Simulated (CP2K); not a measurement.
# CH6AsBO (SMILES CB(O)[AsH2]) at GFN1-xTB

What is the energy difference between two shapes of CH6AsBO at GFN1-xTB? 

Program for the calculation: CP2K 2026.2.

1 further run of the same task is left out (set aside as unsound or not needed).

### 1 The structure to begin with

CH6AsBO has 10 atoms, charge 0, and is taken as a singlet. SMILES: `CB(O)[AsH2]`. The shape comes from GFN2-xTB, which is rough for such elements, and wasn't checked as a minimum. This is one conformer, not always the lowest.

Bond lengths: C1–B2 1.589 Å, B2–O3 1.338 Å, B2–As4 2.038 Å, C1–H5 1.091 Å, C1–H6 1.090 Å, C1–H7 1.091 Å, O3–H8 0.960 Å, As4–H9 1.505 Å, As4–H10 1.498 Å. Some angles: C1–B2–O3 122.6°, C1–B2–As4 123.0°, O3–B2–As4 114.3°, B2–C1–H5 110.5°, B2–C1–H6 110.7°, B2–C1–H7 113.9°, B2–O3–H8 118.6°, B2–As4–H9 94.3°, B2–As4–H10 93.2°, H5–C1–H6 106.2°.

### 2 Energy and forces at GFN1-xTB

The input, run.inp:

```
&GLOBAL
  PROJECT run
  RUN_TYPE ENERGY_FORCE
  PRINT_LEVEL MEDIUM
&END GLOBAL

&FORCE_EVAL
  METHOD QUICKSTEP
  &DFT
    # Quickstep
    &QS
      METHOD XTB
      EPS_DEFAULT 1.0E-10
      &XTB
        GFN_TYPE 1
        CHECK_ATOMIC_CHARGES F
      &END XTB
    &END QS
    # isolated system
    &POISSON
      PERIODIC NONE
      POISSON_SOLVER ANALYTIC
    &END POISSON
    &SCF
      SCF_GUESS ATOMIC
      EPS_SCF 1.0E-07
      MAX_SCF 100
      &DIAGONALIZATION
        ALGORITHM STANDARD
      &END DIAGONALIZATION
      &MIXING
        METHOD BROYDEN_MIXING
        ALPHA 0.3
        NBUFFER 8
      &END MIXING
    &END SCF
    # extra output
    &PRINT
      &MOMENTS
        PERIODIC F
        REFERENCE COM
        MAX_MOMENT 1
      &END MOMENTS
      &MO ON
        ENERGIES T
        OCCUPATION_NUMBERS T
        NDIGITS 6
        &EACH
          QS_SCF 0
        &END EACH
        ADD_LAST NUMERIC
      &END MO
      &HIRSHFELD OFF
      &END HIRSHFELD
    &END PRINT
  &END DFT
  &SUBSYS
    &CELL
      ABC 16 16.1 15.4
      PERIODIC NONE
    &END CELL
    &COORD
      UNIT bohr
      C     -1.9355331    -0.0404212    -1.5055259
      B      0.3503174    -0.6946255     0.3278297
      O      1.7950508    -2.7463579     0.0250956
      As     1.2085554     1.4001359     3.4434967
      H     -3.6854384     0.1569984    -0.4340512
      H     -1.6266574     1.7705033    -2.4390317
      H     -2.2571456    -1.4496656    -2.9755250
      H      1.4441854    -3.8564775    -1.3667066
      H      0.7528291     3.8948389     2.1548925
      H      3.9538362     1.5650523     2.7695259
    &END COORD
    &TOPOLOGY
      &CENTER_COORDINATES
      &END CENTER_COORDINATES
    &END TOPOLOGY
  &END SUBSYS
  # extra output
  &PRINT
    &FORCES ON
    &END FORCES
  &END PRINT
&END FORCE_EVAL
```

The run is started by

```sh
$ OMP_NUM_THREADS=1 cp2k.psmp -i run.inp > run.out 2>&1
```

The log of the run:

```text
CP2K| version string:                                       CP2K version 2026.2
 CP2K| Input file name                                                   run.inp

 GLOBAL| Basis set file name                                           BASIS_SET
 GLOBAL| Potential file name                                           POTENTIAL
 GLOBAL| Coordinate file name                                      __STD_INPUT__
 GLOBAL| Method name                                                        CP2K
 GLOBAL| Project name                                                        run
 GLOBAL| Run type                                                   ENERGY_FORCE
 GLOBAL| FFT library                                                       FFTW3
 GLOBAL| Diagonalization library                                       ScaLAPACK
 GLOBAL| Global print level                                               MEDIUM
 GLOBAL| Total number of message passing processes                             1
 GLOBAL| Number of threads for this process                                    1
 GLOBAL| CPU model name                                                  UNKNOWN

 CELL| Volume [angstrom^3]:                                          3967.040000
 CELL| Vector a [angstrom]:      16.000     0.000     0.000   |a| =    16.000000
 CELL| Vector b [angstrom]:       0.000    16.100     0.000   |b| =    16.100000
 CELL| Vector c [angstrom]:       0.000     0.000    15.400   |c| =    15.400000
 CELL| Angle (b,c), alpha [degree]:                                    90.000000
 CELL| Angle (a,c), beta  [degree]:                                    90.000000
 CELL| Angle (a,b), gamma [degree]:                                    90.000000
 CELL| Numerically orthorhombic:                                             YES
 CELL| Periodicity                                                          NONE

 GENERATE|  Preliminary Number of Bonds generated:                             0
 GENERATE|  Achieved consistency in connectivity generation.

 xTB| Parameter file                                             xTB1_parameters
 xTB| Basis expansion STO-NG                                                   6
 xTB| Basis expansion STO-NG for Hydrogen                                      4
 xTB| Repulsive pair potential accuracy                               0.1000E-09
 xTB| Repulsive enhancement factor                                      0.000000
 xTB| Halogen interaction potential                                            T
 xTB| Halogen interaction potential cutoff radius                         20.000
 xTB| Nonbonded interactions                                                   F
 xTB| vdW potential type:                                              DFTD3(BJ)
 xTB| D3 Dispersion: Parameter                                         dftd3.dat
 xTB| Huckel constants ks kp kd                        1.850     2.250     2.000
 xTB| Huckel constants ksp k2sh                                  2.080     2.850
 xTB| Mataga-Nishimoto exponent                                            2.000
 xTB| Repulsion potential exponent                                         1.500
 xTB| Coordination number scaling kcn(s) kcn(p) kc     0.006    -0.003    -0.005
 xTB| Electronegativity scaling                                           -0.007
 xTB| Halogen potential scaling kxr kx2                          1.300     0.440
 xTB| SCC mixer:                                                       AUTO
 xTB| tblite accuracy:                                                 1.000E+00
 xTB| tblite SCC mixer damping:                                            0.400
 xTB| tblite SCC mixer iterations:                                           250
 xTB| tblite SCC mixer memory:                                               250
 xTB| tblite SCC mixer solver:                                         GVD
 xTB| tblite SCC mixer omega0:                                         1.000E-02
 xTB| tblite SCC mixer min weight:                                     1.000E+00
 xTB| tblite SCC mixer max weight:                                     1.000E+05
 xTB| tblite SCC mixer weight factor:                                  1.000E-02

 vdW POTENTIAL|                                                   Pair Potential
 vdW POTENTIAL|          DFT-D3 (Version 3.1)
 vdW POTENTIAL|          Potential Form: S. Grimme et al, JCP 132: 154104 (2010)
 vdW POTENTIAL|          BJ Damping: S. Grimme et al, JCC 32: 1456 (2011)
 vdW POTENTIAL|          Cutoff Radius [Bohr]:                             15.00
 vdW POTENTIAL|          s6 Scaling Factor:                               1.0000
 vdW POTENTIAL|          a1 Damping Factor:                               0.6300
 vdW POTENTIAL|          s8 Scaling Factor:                               2.4000
 vdW POTENTIAL|          a2 Damping Factor:                               5.0000
 vdW POTENTIAL|          Cutoff for CN calculation:                   0.1000E-05

 ATOMIC KIND INFORMATION

  1. Atomic kind: C                                     Number of atoms:       1

     Orbital Basis Set                                             Carbon_STO-6G

       Number of orbital shell sets:                                           2
       Number of orbital shells:                                               2
       Number of primitive Cartesian functions:                               12
       Number of Cartesian basis functions:                                    4
       Number of spherical basis functions:                                    4
       Norm type:                                                              2

[... 130 lines left out ...]
  Step     Update method      Time    Convergence         Total energy    Change
[... 60 lines left out ...]
  *** SCF run converged in    58 steps ***

  Core Hamiltonian energy:                                    -14.03754079855560
  Repulsive potential energy:                                   0.12275066954140
  Electronic energy:                                            0.03666420430131
  DFTB3 3rd order energy:                                       0.00127901659133
  Dispersion energy:                                           -0.00300933243310
  Correction for halogen bonding:                               0.00000000000000

  Total energy:                                               -13.87985624055466

 MULLIKEN POPULATION ANALYSIS

  # Atom   Element   Kind        Atomic population                    Net charge
       1     C          1                 4.219127                     -0.219127
       2     B          2                 2.665683                      0.334317
       3     O          3                 6.537665                     -0.537665
[... 6 lines of this table left out ...]
      10     H          5                 1.025355                     -0.025355
 # Total charge                          24.000000                      0.000000

 TB_DIPOLE| Dipole type                                             non-periodic
 TB_DIPOLE| Ref. Point [Bohr]      15.80485469      15.65277640      16.33331553
 TB_DIPOLE| Moment [a.u.]          -0.25725527      -0.20709439      -0.25905112
 TB_DIPOLE| Moment [Debye]         -0.65387761      -0.52638138      -0.65844220
 TB_DIPOLE| Derivative [a.u.]       0.00000000       0.00000000       0.00000000

 MO| EIGENVALUES AND OCCUPATION NUMBERS
 MO|
 MO|  Index      Eigenvalue [a.u.]        Eigenvalue [eV]             Occupation
 MO|      1              -0.783250             -21.313306               2.000000
 MO|      2              -0.695786             -18.933307               2.000000
 MO|      3              -0.640023             -17.415915               2.000000
[... 8 lines of this table left out ...]
 MO|     12              -0.381755             -10.388077               2.000000
 MO| Sum:                                                              24.000000
 MO| E(Fermi):           -0.381755 a.u.        -10.388077 eV

 ENERGY| Total FORCE_EVAL ( QS ) energy [hartree]            -13.879856252553427

 FORCES| Atomic forces [hartree/bohr]
 FORCES|   Atom     x               y               z               |f|
 FORCES|      1 -7.68597565E-04 -2.62536245E-03 -1.14226754E-03   2.96446375E-03
 FORCES|      2 -9.74243087E-03  2.26939691E-02  5.69471596E-03   2.53448414E-02
 FORCES|      3  7.38198219E-03 -1.32428391E-02 -2.56803522E-03   1.53772967E-02
[... 7 lines of this table left out ...]
 FORCES| Sum     1.62196645E-16 -2.52185425E-16  1.97107955E-16
 FORCES| Total atomic force                                       3.58826959E-16

 MEMORY| Estimated peak process memory [MiB]                                 152

 -------------------------------------------------------------------------------
 ----                             MULTIGRID INFO                            ----
 -------------------------------------------------------------------------------
 total grid count     :          4970              cutoff [a.u.]            1.00

 -------------------------------------------------------------------------------
 -                                                                             -
 -                                T I M I N G                                  -
 -                                                                             -
 -------------------------------------------------------------------------------
 SUBROUTINE                       CALLS  ASD         SELF TIME        TOTAL TIME
                                MAXIMUM       AVERAGE  MAXIMUM  AVERAGE  MAXIMUM
 CP2K                                 1  1.0    0.006    0.006    0.211    0.211
 qs_init_subsys                       1  2.0    0.003    0.003    0.109    0.109
 qs_forces                            1  2.0    0.000    0.000    0.095    0.095
 qs_dispersion_pairpot_init           1  3.0    0.094    0.094    0.094    0.094
 qs_energies                          1  3.0    0.000    0.000    0.092    0.092
 scf_env_do_scf                       1  4.0    0.000    0.000    0.086    0.086
 scf_env_do_scf_inner_loop           58  5.0    0.003    0.003    0.086    0.086
 qs_scf_new_mos                      58  6.0    0.000    0.000    0.063    0.063
 cp_dbcsr_plus_fm_fm_t               60  8.0    0.001    0.001    0.034    0.034
 calculate_dm_sparse                 59  7.0    0.000    0.000    0.034    0.034
 dbcsr_multiply_generic              60  9.0    0.002    0.002    0.028    0.028
 eigensolver                         59  7.0    0.004    0.004    0.018    0.018
 qs_ks_update_qs_env                 58  6.0    0.000    0.000    0.015    0.015
 rebuild_ks_matrix                   59  6.9    0.000    0.000    0.013    0.013
 build_gfn1_xtb_ks_matrix            59  7.9    0.001    0.001    0.013    0.013
 -------------------------------------------------------------------------------

 -------------------------------------------------------------------------------
```

Wall time 0.58 s (1 thread of Arm Neoverse N1, shared host); peak memory 0.15 GiB.

[end of part 1 of 2]
